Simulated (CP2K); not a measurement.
# GFN2-xTB run of SnH3Cl (SnClH3)

Aim: the energy change on altering one bond length of SnH3Cl (SnClH3) at GFN2-xTB, from 2 runs. 

Program for the calculation: CP2K 2026.2.

1 further run of the same task is left out (set aside as unsound or not needed).

### 1 The structure to begin with

The species is SnH3Cl (5 atoms), meant as a singlet with charge 0. As SMILES, `[H][Sn]([H])([H])[Cl]`. Geometry: a GFN2-xTB relaxation, a rough one for these elements and not checked as a minimum.

Bond lengths: Sn1–Cl2 2.281 Å, Sn1–H3 1.674 Å, Sn1–H4 1.674 Å, Sn1–H5 1.674 Å. Angles: Cl2–Sn1–H3 108.3°, Cl2–Sn1–H4 108.1°, Cl2–Sn1–H5 108.2°, H3–Sn1–H4 110.7°, H3–Sn1–H5 110.8°, H4–Sn1–H5 110.7°.

### 2 A single-point energy at GFN2-xTB

Input file molecule.xyz:

```xyz
5

Sn    -0.000010     0.000870    -0.142560
Cl     0.011570    -0.019280     2.138020
H      1.586650     0.010950    -0.675080
H     -0.803020     1.380470    -0.647070
H     -0.795190    -1.373000    -0.673310
```

Input file qs.inp:

```
&global
    project qs
    run_type ENERGY
    print_level MEDIUM
&end global
&force_eval
    method QS
    &dft
        charge 0
        multiplicity 1
        # Quickstep
        &qs
            method XTB
            eps_default 1.0E-10
            &xtb
                gfn_type TBLITE
                &tblite
                    method GFN2
                &end tblite
                check_atomic_charges F
            &end xtb
        &end qs
        &poisson
            periodic NONE
            poisson_solver ANALYTIC
        &end poisson
        # SCF settings
        &scf
            scf_guess ATOMIC
            eps_scf 1.0E-06
            max_scf 150
            added_mos 8
            &diagonalization
                algorithm STANDARD
            &end diagonalization
            &mixing
                method DIRECT_P_MIXING
                alpha 0.4
            &end mixing
            &smear ON
                method FERMI_DIRAC
                electronic_temperature [K] 300
            &end smear
        &end scf
        &print
            &moments
                periodic F
                reference COM
                max_moment 1
            &end moments
            &mo ON
                energies T
                occupation_numbers T
                ndigits 6
                &each
                    qs_scf 0
                &end each
                add_last NUMERIC
            &end mo
            &hirshfeld OFF
            &end hirshfeld
        &end print
    &end dft
    &subsys
        # vacuum box
        &cell
            abc [angstrom] 14.4 14.8 14.8
            periodic NONE
        &end cell
        &topology
            coord_file_name molecule.xyz
            coord_file_format XYZ
            &center_coordinates
            &end center_coordinates
        &end topology
    &end subsys
&end force_eval
```

Started as:

```
$ OMP_NUM_THREADS=1 cp2k.psmp qs.inp > qs.out
```

Standard output (excerpt; [...] marks lines left out):

```text
CP2K| version string:                                       CP2K version 2026.2
[...]
 GLOBAL| Method name                                                        CP2K
[...]
 GLOBAL| Run type                                                         ENERGY
[...]
                             - Atoms:                                          5
[...]
                             - Spherical basis functions:                     21
[...]
 Number of electrons:                                                         14
[...]
  *** SCF run converged in    14 steps ***
[...]
  Fermi energy:                                                -0.24001569169129
[...]
 TB_DIPOLE| Moment [Debye]         -0.00870678       0.01821264      -2.25099017
 TB_DIPOLE| Derivative [a.u.]       0.00000000       0.00000000       0.00000000
[...]
 ENERGY| Total FORCE_EVAL ( QS ) energy [hartree]             -8.191902396147427
[...]
```

Wall time 0.95 s (1 thread of Intel Xeon 6975P-C (Granite Rapids), shared host); peak memory 0.19 GiB.

### 3 The distorted shape, same level

Input file molecule.xyz:

```xyz
5

Sn    -0.555385    -0.002658     0.043837
Cl    -0.543805    -0.022808     2.324417
H      1.586650     0.010950    -0.675080
H     -1.358395     1.376942    -0.460673
H     -1.350565    -1.376528    -0.486913
```

Input file calc.inp:

```
&FORCE_EVAL
    METHOD QUICKSTEP
    &DFT
        # Quickstep
        &QS
            METHOD XTB
            EPS_DEFAULT 1.0E-10
            &XTB
                GFN_TYPE TBLITE
                &TBLITE
                    METHOD GFN2
                &END
                CHECK_ATOMIC_CHARGES F
            &END
        &END
        # isolated system
        &POISSON
            PERIODIC NONE
            POISSON_SOLVER ANALYTIC
        &END
        # self-consistent field
        &SCF
            SCF_GUESS ATOMIC
            EPS_SCF 1.0E-06
            MAX_SCF 150
            ADDED_MOS 8
            &DIAGONALIZATION
                ALGORITHM STANDARD
            &END
            &MIXING
                METHOD DIRECT_P_MIXING
                ALPHA 0.4
            &END
            &SMEAR ON
                METHOD FERMI_DIRAC
                ELECTRONIC_TEMPERATURE [K] 300
            &END
        &END
        # extra output
        &PRINT
            &MOMENTS
                PERIODIC F
                REFERENCE COM
                MAX_MOMENT 1
            &END
            &MO ON
                ENERGIES T
                OCCUPATION_NUMBERS T
                NDIGITS 6
                &EACH
                    QS_SCF 0
                &END
                ADD_LAST NUMERIC
            &END
            &HIRSHFELD OFF
            &END
        &END
    &END
    # atoms, cell and kinds
    &SUBSYS
        # box in angstrom
        &CELL
            ABC 14.9 14.8 15
            PERIODIC NONE
        &END
        &TOPOLOGY
            COORD_FILE_NAME molecule.xyz
            COORD_FILE_FORMAT XYZ
            &CENTER_COORDINATES
            &END
        &END
    &END
&END
&GLOBAL
    PROJECT calc
    RUN_TYPE ENERGY
    PRINT_LEVEL MEDIUM
&END
```

Started as:

```
$ OMP_NUM_THREADS=1 cp2k.psmp -i calc.inp -o calc.out
```

Standard output (excerpt; [...] marks lines left out):

```text
CP2K| version string:                                       CP2K version 2026.2
[...]
 GLOBAL| Method name                                                        CP2K
[...]
 GLOBAL| Run type                                                         ENERGY
[...]
                             - Atoms:                                          5
[...]
                             - Spherical basis functions:                     21
[...]
 Number of electrons:                                                         14
[...]
  *** SCF run converged in    18 steps ***
[...]
  Fermi energy:                                                -0.32860266417007
[...]
 TB_DIPOLE| Moment [Debye]         -1.02665364       0.01153069      -1.84995733
 TB_DIPOLE| Derivative [a.u.]       0.00000000       0.00000000       0.00000000
[...]
 ENERGY| Total FORCE_EVAL ( QS ) energy [hartree]             -8.165257788548139
[...]
```

It took 0.89 s on 1 thread of Intel Xeon 6975P-C (Granite Rapids), shared host; peak memory 0.19 GiB.

### 4 Outcome

Level: GFN2-xTB.

```
                                                          quantity        value
                                         first shape: total energy  -8.19190 Eh
            first shape: dipole moment (from atomic charges alone)       2.25 D
                                          first shape: HOMO energy    -11.66 eV
                                          first shape: LUMO energy     -5.62 eV
                                        first shape: HOMO–LUMO gap      6.04 eV
                                     distorted shape: total energy  -8.16526 Eh
        distorted shape: dipole moment (from atomic charges alone)       2.12 D
                                      distorted shape: HOMO energy    -11.33 eV
                                      distorted shape: LUMO energy     -8.03 eV
                                    distorted shape: HOMO–LUMO gap      3.30 eV
energy change with the Sn1–H3 bond stretched from 1.674 to 2.260 Å     0.725 eV
```

**Reading.** With the Sn1–H3 bond stretched from 1.674 to 2.260 Å the energy rises by 0.73 eV (16.7 kcal/mol). The dipole (first shape) comes from point charges on the atoms alone, without atomic dipoles, so it is partial. The dipole (distorted shape) comes from point charges on the atoms alone, without atomic dipoles, so it is partial.
